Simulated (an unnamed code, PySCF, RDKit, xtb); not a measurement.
# BSiH7O4: ranking a sample of isomers

A sample of isomers of BSiH7O4 is drawn. Aim: find which of them has the lowest free energy at 298.15 K, then its properties. The sample is small against all isomers, and the most stable one of this formula need not be in it. One structure proposed beforehand is put among the starts (marked given), to see whether the search confirms or beats it.

The funnel: GFN2-xTB relaxations, single points with a density functional, relaxations at PBE0-D4/def2-SVP, harmonic vibrations (at GFN2-xTB), and a last energy at a higher level. All values are calculated.

3 further runs of the same task are left out: 3 set aside as unsound or not needed.

### 1 Candidates

Isomers were drawn by moving bonds and hydrogen atoms under normal valences; this is a sample, not all of them. O–O, O–halogen and N–halogen bonds and N–N–N chains are not drawn. That gives 12 candidates.

| label | SMILES | spin |
| --- | --- | --- |
| c059 | O[B-](O)([OH2+])O[SiH3] | singlet |
| c130 | O[BH2-]O[Si@H](O)[OH2+] | singlet |
| c247 | O[B-](O)(O)[SiH2][OH2+] | singlet |
| c283 | O[B-](O)(O)[OH+][SiH3] | singlet |
| c350 | O[BH2-][OH+][SiH](O)O | singlet |
| c703 | O[SiH2][OH+][BH-](O)O | singlet |
| c786 | O[Si](O)(O)[BH2-][OH2+] | singlet |
| c844 | O[BH2-][Si](O)(O)[OH2+] | singlet |
| c857 | O[SiH](O)O[BH2-][OH2+] | singlet |
| c902 | O[SiH2]O[B@H-](O)[OH2+] | singlet |
| c913 | O[BH-](O)O[SiH2][OH2+] | singlet |
| c915 | O[BH-](O)[Si@H](O)[OH2+] | singlet |

Candidates are built by distance geometry, with a force field where one applies, in up to four conformers (letters a to d).

### 2 First filter: tight binding

All 49 starts are relaxed the same way. One of them, c015b (drawn by moving bonds of c786a, generation 1, embedded by distance geometry and UFF), in full:

Contents of start.xyz:

```xyz
13
c015b
B      0.513341     1.051046     0.636327
O     -0.413335     0.088825     1.353016
O     -0.233019    -1.782014    -0.788069
O     -0.938131    -2.659418     1.762070
O      1.678480    -1.885426     1.268129
Si     0.011276    -1.572749     0.889299
H      0.212029     2.134825     0.906464
H      1.632897     0.824123     0.890868
H      0.326224     0.961309    -0.583215
H     -0.170454     0.109093     2.299658
H      0.663692    -1.538094    -1.199588
H     -1.927396    -2.358277     1.537782
H      1.715649    -1.769483     2.242965
```

Launch:

```
$ xtb start.xyz --gfn 2 --opt
```

Standard output, cut to the lines that bear on the results:

```text
* xtb version 6.7.1
[...]
          :  # basis functions                  37          :
[...]
          :  # electrons                        38          :
[...]
          :  Hamiltonian                  GFN2-xTB          :
[...]
          :  net charge                          0          :
          :  unpaired electrons                  0          :
[...]
   *** convergence criteria satisfied after 12 iterations ***
[...]
   *** GEOMETRY OPTIMIZATION CONVERGED AFTER 52 ITERATIONS ***
[...]
   *** convergence criteria satisfied after 3 iterations ***
[...]
         ::                     SUMMARY                     ::
         :::::::::::::::::::::::::::::::::::::::::::::::::::::
         :: total energy             -22.990323583170 Eh    ::
         :: gradient norm              0.000500432470 Eh/a0 ::
         :: HOMO-LUMO gap              6.941237439415 eV    ::
         ::.................................................::
         :: SCC energy               -23.146392860391 Eh    ::
         :: -> isotropic ES            0.135344364912 Eh    ::
         :: -> anisotropic ES          0.002436645428 Eh    ::
         :: -> anisotropic XC         -0.003302493871 Eh    ::
         :: -> dispersion             -0.008524301087 Eh    ::
         :: repulsion energy           0.156069277220 Eh    ::
         :: add. restraining           0.000000000000 Eh    ::
         :: total charge               0.000000000000 e     ::
         :::::::::::::::::::::::::::::::::::::::::::::::::::::
[...]
        19        2.0000           -0.3733377             -10.1590 (HOMO)
        20                         -0.1182519              -3.2178 (LUMO)
[...]
          | TOTAL ENERGY              -22.990323583170 Eh   |
          | GRADIENT NORM               0.000500432470 Eh/α |
          | HOMO-LUMO GAP               6.941237439415 eV   |
           -------------------------------------------------
[...]
```

### 3 Distinct minima at GFN2-xTB

49 of the 49 relaxations converged; 6 ended on a minimum already found. 43 distinct structures remain, the lowest 22 here:

| label | start | SMILES after | spin | energy (kcal/mol) | note |
| --- | --- | --- | --- | --- | --- |
| c088b | drawn | BO[Si](O)(O)O.[H][H] | singlet | -1.1 | fell apart |
| c703d | drawn | OBO.O[SiH2]O | singlet | -0.1 | fell apart |
| c857b | drawn | O[SiH](O)O[BH2-][OH2+] | singlet | 0.0 |  |
| c902b | drawn | O.OBO[SiH2]O | singlet | 0.0 | fell apart |
| c902a | drawn | O.OBO[SiH2]O | singlet | 0.1 | fell apart |
| c130c | drawn | O[SiH](O)O[BH2-][OH2+] | singlet | 1.2 | bonds changed |
| c703a | drawn | OBO.O[SiH2]O | singlet | 2.5 | fell apart |
| c902c | drawn | O.OBO[SiH2]O | singlet | 2.6 | fell apart |
| c857d | drawn | BO[SiH](O)O.O | singlet | 4.0 | fell apart |
| c350d | drawn | [BH2][OH].[OH][SiH]([OH])[OH] ‡ | singlet | 4.1 | loosely bound |
| c703c | drawn | OBO.O[SiH2]O | singlet | 4.4 | fell apart |
| c015b | drawn | [BH3-][OH+][Si](O)(O)O | singlet | 4.6 |  |
| c015a | drawn | [BH3-][OH+][Si](O)(O)O | singlet | 4.7 |  |
| c059c | drawn | O.OB(O)O[SiH3] | singlet | 6.3 | fell apart |
| c059d | drawn | O.OB(O)O[SiH3] | singlet | 6.6 | fell apart |
| c283b | drawn | OB(O)O.O[SiH3] | singlet | 6.8 | fell apart |
| c350a | drawn | BO.O[SiH](O)O | singlet | 7.0 | fell apart |
| c350c | drawn | BO.O[SiH](O)O | singlet | 7.1 | fell apart |
| c350b | drawn | BO.O[SiH](O)O | singlet | 7.2 | fell apart |
| c857a | drawn | [BH2][O][SiH]([OH])[OH].[OH2] ‡ | singlet | 7.4 | loosely bound |
| c283c | drawn | OB(O)O.O[SiH3] | singlet | 8.1 | fell apart |
| c059a | drawn | O.OB(O)O[SiH3] | singlet | 10.4 | fell apart |

‡ marks the bonded skeleton alone, with all bonds drawn single: no Lewis structure was assigned that passes a check against the bond lengths.

### 4 Screening with a density functional

A choice of the minima (the low ones first, few conformers of a pattern, up to a cap) and the lowest that fell apart get a single point at r2SCAN-D4/def2-SVP on the tight-binding geometry, and one at HF/STO-3G for comparison. The lowest singlets are also tried as triplets at the same geometry (label ending in t). Within 30 kcal/mol but not screened, among others: c857a. The first, c857b:

Contents of input.yaml:

```yaml
crystal:
  periodic: [false, false, false]
  atoms:
    - {symbol: B, position_ang: [0.577722, 0.236141, 2.278762]}
    - {symbol: O, position_ang: [0.099316, -0.389387, -1.671530]}
    - {symbol: O, position_ang: [-0.210011, -2.138708, 0.256722]}
    - {symbol: O, position_ang: [0.592091, 0.246111, 0.848486]}
    - {symbol: O, position_ang: [-0.632564, -0.901913, 2.639102]}
    - {symbol: Si, position_ang: [0.737616, -0.881536, -0.258238]}
    - {symbol: H, position_ang: [0.300030, 0.487674, -1.980814]}
    - {symbol: H, position_ang: [2.092061, -1.376296, -0.461034]}
    - {symbol: H, position_ang: [-0.392303, -2.844183, -0.356966]}
    - {symbol: H, position_ang: [0.173934, 1.256185, 2.725804]}
    - {symbol: H, position_ang: [1.548112, -0.223713, 2.777757]}
    - {symbol: H, position_ang: [-0.468374, -1.531945, 1.904892]}
    - {symbol: H, position_ang: [-1.443509, -0.430570, 2.415842]}
basis:
  gaussian:
    orbitals: def2-SVP
output:
  orbitals: {seedname: orbitals}
scf:
  lower_state_search: "off"
hamiltonian:
  xc: r2scan
  dispersion: d4
```

Launch:

```
$ dft run input.yaml --threads 2 --pin off --max-ram 5220MiB --events-out events.jsonl --progress --plain --runs-dir runs
```

Standard output, cut to the lines that bear on the results:

```text
Warning: RAYON_NUM_THREADS=2 ignored (pool sized by the plan → 2); use --threads N
Functional definition: r2SCAN
  name "r2SCAN"
[...]
1328 factors; their error is unknown
[...]
mean field -16846.12734163 eV, -619.0837610898 hartree, gradient 2.1e-6 eV, S^2 0.000000; 0 other end points of the search recorded, 0 dependent functions left out
reference -16846.12735267 eV, -619.0837614955 hartree; 29, 29 occupied and 94, 94 virtual orbitals, 1328 factors
Total energy: -16846.19621416 eV, -619.0862921086 hartree
Checks for a lower state left out: stability, starts, cluster_reference, orbital_swaps, neighbouring_geometries, increment
```

It took 3.3 s on 2 threads of Arm Neoverse V2, shared host; peak memory 0.15 GiB.

Relative energies in kcal/mol, each column from its lowest structure that stays in one piece:

| label | SMILES | spin | GFN2-xTB | HF/STO-3G | r2SCAN-D4/def2-SVP |
| --- | --- | --- | --- | --- | --- |
| c088b | BO[Si](O)(O)O.[H][H] | singlet | -1.1 | 12.3 | -4.1 |
| c857b | O[SiH](O)O[BH2-][OH2+] | singlet | 0.0 | 0.0 | 0.0 |
| c130c | O[SiH](O)O[BH2-][OH2+] | singlet | 1.2 | 5.4 | 2.2 |
| c350d | [BH2][OH].[OH][SiH]([OH])[OH] ‡ | singlet | 4.1 | 1.9 | 3.4 |
| c015a | [BH3-][OH+][Si](O)(O)O | singlet | 4.7 | 3.7 | 4.1 |
| c015b | [BH3-][OH+][Si](O)(O)O | singlet | 4.6 | 4.6 | 4.9 |
| c857bt | O[SiH](O)O[BH2-][OH2+] | triplet | – | – | 165.0 |
| c350dt | [BH2][OH].[OH][SiH]([OH])[OH] ‡ | triplet | – | – | 170.7 |

‡ marks the bonded skeleton alone, with all bonds drawn single: no Lewis structure was assigned that passes a check against the bond lengths.

### 5 Refinement at PBE0-D4/def2-SVP

4 candidates are relaxed at PBE0-D4/def2-SVP (chosen among the lowest in one piece). The first, c857b:

Edit input.yaml of step 4 so:

```diff
@@ -19,8 +19,8 @@
     orbitals: def2-SVP
-output:
-  orbitals: {seedname: orbitals}
+hamiltonian:
+  xc: {name: PBE0}
+  dispersion: d4
 scf:
-  lower_state_search: "off"
-hamiltonian:
-  xc: r2scan
-  dispersion: d4
+  lower_state_search: off
+relax:
+  f_tol: 0.006
```

Launch:

```
$ dft run input.yaml --threads 2 --pin off --max-ram 5220MiB --events-out events.jsonl --progress --plain --runs-dir runs
```

Standard output, cut to the lines that bear on the results:

```text
Warning: RAYON_NUM_THREADS=2 ignored (pool sized by the plan → 2); use --threads N
[...]
Functional definition: PBE0
  name "PBE0"
[...]
1271 factors; integrals over basis functions are off by at most 4.4e-4 eV
[...]
mean field -16838.32477284 eV, -618.7970219752 hartree, gradient 4.9e-6 eV, S^2 0.000000; 0 other end points of the search recorded, 0 dependent functions left out
[...]
Atom 9 at     0.357703     1.166863     2.882655 Å, force     0.000147     0.000744     0.000370 eV/Å
Atom 10 at     1.523137    -0.536012     2.633902 Å, force     0.000919    -0.000294     0.000300 eV/Å
Atom 11 at    -0.680921    -1.483129     1.795223 Å, force    -0.000568     0.000719     0.001100 eV/Å
Atom 12 at    -1.509519    -0.284638     2.371486 Å, force     0.000462     0.000011    -0.000504 eV/Å
Dipole moment:    -0.734289    -0.507494    -0.318727 e Å
Checks for a lower state left out: stability, starts, cluster_reference, orbital_swaps, neighbouring_geometries, increment
```

Run time: 77 s. Hardware: 2 threads of Arm Neoverse V2, shared host; peak memory 0.25 GiB.

Energy change by step (eV): 0.0000, -0.1378, -0.1667, -0.1763, -0.1850, -0.1851, -0.1905, -0.1919, -0.1927, -0.1941, -0.1957, -0.1957, -0.1965, -0.2024, -0.1783, -0.2088, -0.2143, -0.2254, -0.2339, -0.2364, -0.2373, -0.2375, -0.2375, -0.2376, -0.2376, -0.2376.

After the run. Bond lengths: B1–O4 1.450 Å, B1–O5 1.665 Å, O2–Si6 1.646 Å, O3–Si6 1.703 Å, O4–Si6 1.626 Å, O2–H7 0.962 Å, Si6–H8 1.479 Å, O3–H9 0.962 Å, B1–H10 1.218 Å, B1–H11 1.224 Å, O5–H12 0.997 Å, O5–H13 0.966 Å. Some angles: B1–O4–Si6 123.1°, O4–B1–O5 104.1°, O2–Si6–O3 111.3°, O2–Si6–O4 111.5°, O3–Si6–O4 101.5°, O4–B1–H10 113.5°, O4–B1–H11 115.2°, O5–B1–H10 103.2°, O5–B1–H11 101.6°, B1–O5–H12 103.8°.

### 6 The relaxed candidates

| label | spin | r2SCAN-D4/def2-SVP (kcal/mol) | PBE0-D4/def2-SVP, relaxed (kcal/mol) | time | note |
| --- | --- | --- | --- | --- | --- |
| c130c | singlet | 2.2 | 0.0 | 66 s |  |
| c857b | singlet | 0.0 | 1.0 | 77 s |  |
| c350d | singlet | 3.4 | 5.0 | 63 s | rearranged to O[BH2-][OH+][SiH](O)O |
| c015a | singlet | 4.1 | 7.5 | 68 s |  |

c130c: Bond lengths: B1–O2 1.659 Å, B1–O3 1.447 Å, O3–Si6 1.629 Å, O4–Si6 1.649 Å, O5–Si6 1.706 Å, O2–H7 0.967 Å, B1–H8 1.217 Å, B1–H9 1.231 Å, Si6–H10 1.475 Å, O4–H11 0.964 Å, O2–H12 0.999 Å, O5–H13 0.963 Å. Some angles: O2–B1–O3 104.1°, B1–O3–Si6 120.4°, O3–Si6–O4 115.4°, O3–Si6–O5 101.6°, O4–Si6–O5 109.1°, B1–O2–H7 107.4°, B1–O2–H12 103.4°, O2–B1–H8 103.7°, O2–B1–H9 101.5°, O3–B1–H8 114.2°.

c857b: Bond lengths: B1–O4 1.450 Å, B1–O5 1.665 Å, O2–Si6 1.646 Å, O3–Si6 1.703 Å, O4–Si6 1.626 Å, O2–H7 0.962 Å, Si6–H8 1.479 Å, O3–H9 0.962 Å, B1–H10 1.218 Å, B1–H11 1.224 Å, O5–H12 0.997 Å, O5–H13 0.966 Å. Some angles: B1–O4–Si6 123.1°, O4–B1–O5 104.1°, O2–Si6–O3 111.3°, O2–Si6–O4 111.5°, O3–Si6–O4 101.5°, O4–B1–H10 113.5°, O4–B1–H11 115.2°, O5–B1–H10 103.2°, O5–B1–H11 101.6°, B1–O5–H12 103.8°.

c350d: Bond lengths: B1–O2 1.419 Å, B1–O5 1.753 Å, O3–Si6 1.623 Å, O4–Si6 1.642 Å, O5–Si6 1.732 Å, O2–H7 0.961 Å, B1–H8 1.220 Å, B1–H9 1.219 Å, O3–H10 0.991 Å, Si6–H11 1.474 Å, O4–H12 0.963 Å, O5–H13 0.965 Å. Some angles: O2–B1–O5 103.8°, B1–O5–Si6 116.2°, O3–Si6–O4 113.7°, O3–Si6–O5 102.6°, O4–Si6–O5 108.5°, B1–O2–H7 112.0°, O2–B1–H8 117.6°, O2–B1–H9 112.5°, O5–B1–H8 100.0°, O5–B1–H9 101.8°.

c015a: Bond lengths: B1–O2 1.633 Å, O2–Si6 1.716 Å, O3–Si6 1.633 Å, O4–Si6 1.635 Å, O5–Si6 1.625 Å, B1–H7 1.220 Å, B1–H8 1.234 Å, B1–H9 1.216 Å, O2–H10 0.965 Å, O3–H11 0.963 Å, O4–H12 0.961 Å, O5–H13 0.976 Å. Some angles: B1–O2–Si6 119.6°, O2–Si6–O3 112.4°, O2–Si6–O4 100.8°, O2–Si6–O5 104.6°, O3–Si6–O4 108.3°, O3–Si6–O5 112.2°, O4–Si6–O5 118.0°, B1–O2–H10 113.9°, Si6–O2–H10 116.4°, O2–B1–H7 103.9°.

### 7 Vibrations and thermal terms

The lowest few in one piece go on as finalists. In this search the thermal terms come from GFN2-xTB at its own nearest minimum. The first, c130c:

Contents of start.xyz:

```xyz
13
c130c
B      1.536750     0.583951     0.054929
O      1.311631    -0.442516     1.338468
O      0.318080     0.457221    -0.714645
O     -1.130036     2.701282     0.024259
O     -1.165458     0.339319     1.399341
Si    -1.082508     1.061518    -0.143578
H      1.301817    -1.344279     0.990234
H      2.524945     0.140033    -0.499990
H      1.681036     1.663830     0.627161
H     -2.252622     0.670759    -0.951840
H     -0.286178     3.109178     0.250935
H      0.374918    -0.251168     1.626510
H     -1.778499     0.716710     2.038628
```

Launch:

```
$ xtb start.xyz --gfn 2 --ohess tight
```

Standard output, cut to the lines that bear on the results:

```text
[...]
         ::                     SUMMARY                     ::
         :::::::::::::::::::::::::::::::::::::::::::::::::::::
         :: total energy             -22.995855209678 Eh    ::
         :: gradient norm              0.000158777460 Eh/a0 ::
         :: HOMO-LUMO gap              7.153643588954 eV    ::
         ::.................................................::
         :: SCC energy               -23.144803172237 Eh    ::
         :: -> isotropic ES            0.134744207647 Eh    ::
         :: -> anisotropic ES          0.001681440336 Eh    ::
         :: -> anisotropic XC         -0.004791980296 Eh    ::
         :: -> dispersion             -0.007761474478 Eh    ::
         :: repulsion energy           0.148947962559 Eh    ::
         :: add. restraining           0.000000000000 Eh    ::
         :: total charge              -0.000000000000 e     ::
         :::::::::::::::::::::::::::::::::::::::::::::::::::::
[...]
          | TOTAL ENERGY              -22.995855209678 Eh   |
          | TOTAL ENTHALPY            -22.898521164669 Eh   |
          | TOTAL FREE ENERGY         -22.941985780969 Eh   |
          | GRADIENT NORM               0.000158780063 Eh/α |
[...]
```

### 8 Zero-point energy and free-energy terms

As xtb prints them, at 298.15 K, with its own treatment of low modes:

| label | SMILES | spin | lowest mode (cm⁻¹) | zero-point (kcal/mol) | G − E (kcal/mol) |
| --- | --- | --- | --- | --- | --- |
| c130c | O[SiH](O)O[BH2-][OH2+] | singlet | 52 | 54.7 | 33.8 |
| c857b | O[SiH](O)O[BH2-][OH2+] | singlet | 67 | 55.1 | 34.6 |
| c350d | O[BH2-][OH+][SiH](O)O | singlet | 75 | 54.2 | 33.0 |
| c015a | [BH3-][OH+][Si](O)(O)O | singlet | 22 | 54.2 | 33.0 |

### 9 Last filter: a higher level

Each finalist gets a single point at CCSD(T)/def2-SVP + MP2/def2-TZVPP - MP2/def2-SVP.

c130c, CCSD(T)/def2-SVP:

Contents of input.yaml:

```yaml
crystal:
  periodic: [false, false, false]
  atoms:
    - symbol: B
      position_ang: [1.536750, 0.583951, 0.054929]
    - symbol: O
      position_ang: [1.311631, -0.442516, 1.338468]
    - symbol: O
      position_ang: [0.318080, 0.457221, -0.714645]
    - symbol: O
      position_ang: [-1.130036, 2.701282, 0.024259]
    - symbol: O
      position_ang: [-1.165458, 0.339319, 1.399341]
    - symbol: Si
      position_ang: [-1.082508, 1.061518, -0.143578]
    - symbol: H
      position_ang: [1.301817, -1.344279, 0.990234]
    - symbol: H
      position_ang: [2.524945, 0.140033, -0.499990]
    - symbol: H
      position_ang: [1.681036, 1.663830, 0.627161]
    - symbol: H
      position_ang: [-2.252622, 0.670759, -0.951840]
    - symbol: H
      position_ang: [-0.286178, 3.109178, 0.250935]
    - symbol: H
      position_ang: [0.374918, -0.251168, 1.626510]
    - symbol: H
      position_ang: [-1.778499, 0.716710, 2.038628]
basis:
  gaussian:
    orbitals: def2-SVP
magnetization:
  spin_polarized: false
  initial_magnetization: 0
correlation:
  method: ccsd_t
  frozen_orbitals: {O: 1, B: 1, Si: 5, H: 0}
```

Launch:

```
$ dft run input.yaml --threads 2 --pin off --max-ram 5220MiB --events-out events.jsonl --progress --plain --runs-dir runs
```

Standard output, cut to the lines that bear on the results:

```text
Warning: RAYON_NUM_THREADS=2 ignored (pool sized by the plan → 2); use --threads N
Functional definition: HF
  name "HF"
[...]
1184 factors; integrals over basis functions are off by at most 1.1e-3 eV
[...]
mean field -16788.87127008 eV, -616.9796392698 hartree, gradient 8.3e-6 eV, S^2 0.000000; 0 other end points of the search recorded, 0 dependent functions left out
10 core orbitals not correlated: weight in the atoms' cores, before any rotation towards them, 1.000 or more for the frozen orbitals, at most 0.000 for the correlated occupied ones
reference -16788.87127008 eV, -616.9796392698 hartree; 19, 19 occupied and 94, 94 virtual orbitals, 1184 factors
second order -25.95152188 eV of doubles, -0.00000000 eV of singles
cycle   1  -26.32909106 eV  change   -3.8e-1 eV  update   1.1e-1
[...]
cycle   9  -27.07126717 eV  change    2.2e-6 eV  update   1.3e-5
perturbative correction -0.59839380 eV, -0.0219905666 hartree
Total energy: -16816.54093105 eV, -617.9964805553 hartree
```

Run time: 29 s. Hardware: 2 threads of Arm Neoverse V2, shared host; peak memory 0.77 GiB.

### 10 c130c at MP2/def2-TZVPP

Contents of input.yaml:

```yaml
crystal:
  periodic: [false, false, false]
  atoms:
    - {symbol: B, position_ang: [1.536750, 0.583951, 0.054929]}
    - {symbol: O, position_ang: [1.311631, -0.442516, 1.338468]}
    - {symbol: O, position_ang: [0.318080, 0.457221, -0.714645]}
    - {symbol: O, position_ang: [-1.130036, 2.701282, 0.024259]}
    - {symbol: O, position_ang: [-1.165458, 0.339319, 1.399341]}
    - {symbol: Si, position_ang: [-1.082508, 1.061518, -0.143578]}
    - {symbol: H, position_ang: [1.301817, -1.344279, 0.990234]}
    - {symbol: H, position_ang: [2.524945, 0.140033, -0.499990]}
    - {symbol: H, position_ang: [1.681036, 1.663830, 0.627161]}
    - {symbol: H, position_ang: [-2.252622, 0.670759, -0.951840]}
    - {symbol: H, position_ang: [-0.286178, 3.109178, 0.250935]}
    - {symbol: H, position_ang: [0.374918, -0.251168, 1.626510]}
    - {symbol: H, position_ang: [-1.778499, 0.716710, 2.038628]}
basis:
  gaussian:
    orbitals: def2-TZVPP
correlation:
  method: mp2
  frozen_orbitals: {O: 1, B: 1, Si: 5, H: 0}
```

Launch:

```
$ dft run input.yaml --threads 2 --pin off --max-ram 5220MiB --events-out events.jsonl --progress --plain --runs-dir runs
```

Standard output, cut to the lines that bear on the results:

```text
Warning: RAYON_NUM_THREADS=2 ignored (pool sized by the plan → 2); use --threads N
[... 2 set-up lines as earlier in the session ...]
[...]
1790 factors; integrals over basis functions are off by at most 1.1e-3 eV
[...]
mean field -16803.15190614 eV, -617.5044429652 hartree, gradient 2.4e-6 eV, S^2 0.000000; 0 other end points of the search recorded, 0 dependent functions left out
10 core orbitals not correlated: weight in the atoms' cores, before any rotation towards them, 1.000 or more for the frozen orbitals, at most 0.000 for the correlated occupied ones
reference -16803.15190614 eV, -617.5044429652 hartree; 19, 19 occupied and 266, 266 virtual orbitals, 1790 factors
second order -33.10176092 eV of doubles, -0.00000000 eV of singles
Total energy: -16836.25366706 eV, -618.7209102419 hartree
```

Wall time 11 s (2 threads of Arm Neoverse V2, shared host); peak memory 0.87 GiB.

(Continued in part 2 of 2.)
